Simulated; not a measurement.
What does this script print? It uses an electronic-structure code, Python API.

`energy_c2h4brnsi.py`:
```python
"""Single point of C2H4BrNSi in a Gaussian basis."""

from pathlib import Path

import dft as az
import numpy as np

GEOMETRY = """
C    -0.10690   -0.92940   -1.03370
Si    0.29710   -0.12980    0.54630
Br    2.42440   -0.20340    0.93990
C    -0.51740    1.15610    1.31580
N    -0.08170    1.63200    0.25640
H     0.19350   -1.90410   -1.11530
H    -1.21400   -0.90000   -1.18430
H     0.31210   -0.32640   -1.90200
H    -1.21850    1.55870    2.15980
"""

molecule = az.Crystal.molecule()
for line in GEOMETRY.strip().splitlines():
    symbol, *xyz = line.split()
    molecule = molecule.atom(symbol, [float(v) for v in xyz])

model = (
    molecule.calculation()
    .basis(gaussian="def2-SVP")
    .functional("hf")
    .forces()
    .orbitals()
)
outcome = model.run(threads=1, runs_dir="c2h4brnsi_runs")
rep = outcome.report

print("reference energy %16.6f eV" % rep["reference_energy_ev"])
print("total energy     %16.6f eV" % rep["free_energy_ev"])
print("occupied (up, down):", rep["n_occupied"], " virtual:", rep["n_virtual"], " frozen:", rep["n_frozen"])

symbols = [site.symbol for site in molecule.cartesian_sites]
forces = np.array(rep["forces_ev_ang"])
print("largest force", round(float(np.linalg.norm(forces, axis=1).max()), 4), "eV/A, rms", round(float(np.sqrt((forces ** 2).mean())), 4))

charges = rep["charge_distribution"]
dipole = np.array(charges["dipole_moment_e_ang"]) * 4.803205
print("dipole (D): {:.3f} {:.3f} {:.3f}, length {:.3f}".format(*dipole, np.linalg.norm(dipole)))
print("atom  Mulliken   Lowdin")
for symbol, m, l in zip(symbols, charges["mulliken_charges_e"], charges["lowdin_charges_e"]):
    print(f"{symbol:4s} {m:9.3f} {l:8.3f}")

lines = Path(rep["orbitals_path"]).read_text().splitlines()
field_of = lambda key: [line.split("=")[1].strip() for line in lines if line.startswith(key)]
orbitals = [(27.211386 * float(e), s, float(n)) for e, s, n in zip(field_of("Ene="), field_of("Spin="), field_of("Occup="))]
homo = max(e for e, _, n in orbitals if n > 0.5)
lumo = min(e for e, _, n in orbitals if n < 0.5)
for e, spin, n in sorted(orbitals):
    if homo - 15 < e < lumo + 5:
        print(f"{spin:6s} {e:10.3f} eV  occupation {n:.0f}")
```

Output of `python energy_c2h4brnsi.py`:
```text
reference energy    -81452.335277 eV
total energy        -81452.335277 eV
occupied (up, down): [36, 36]  virtual: [76, 76]  frozen: 0
largest force 5.3202 eV/A, rms 1.573
dipole (D): -1.968 -2.506 0.400, length 3.211
atom  Mulliken   Lowdin
C       -0.338   -0.081
Si       0.740    0.060
Br      -0.338    0.065
C       -0.021   -0.148
N       -0.370    0.027
H        0.055   -0.020
H        0.076    0.030
H        0.111    0.049
H        0.085    0.017
Alpha     -20.483 eV  occupation 2
Alpha     -19.063 eV  occupation 2
Alpha     -16.474 eV  occupation 2
Alpha     -16.103 eV  occupation 2
Alpha     -15.354 eV  occupation 2
Alpha     -14.478 eV  occupation 2
Alpha     -14.169 eV  occupation 2
Alpha     -12.398 eV  occupation 2
Alpha     -11.853 eV  occupation 2
Alpha     -11.383 eV  occupation 2
Alpha      -9.310 eV  occupation 2
Alpha       2.002 eV  occupation 0
Alpha       3.797 eV  occupation 0
Alpha       4.978 eV  occupation 0
Alpha       5.689 eV  occupation 0
Alpha       6.006 eV  occupation 0
Alpha       6.704 eV  occupation 0
Alpha       6.911 eV  occupation 0
```

What to keep in mind:
- The settings weren't tested for convergence.
- The geometry is a force-field or estimated start, not a minimum of this method, and the basis set is short of its limit.
- The Löwdin charges here are taken after orthogonalising the functions within each atom; they differ from plain Löwdin charges, and their signs can be unphysical.
- Alpha marks a spatial orbital of a restricted run, filled by both spins.
- Levels such as HOMO and LUMO are orbital energies: in Hartree-Fock the gap is too wide and the LUMO hangs on the basis.
- Hardware and time: 3.4 s on 1 thread of Arm Neoverse V1, on a shared host, peak memory 0.3 GiB.

(Lines on the test bed's own set-up are left out of the output.)
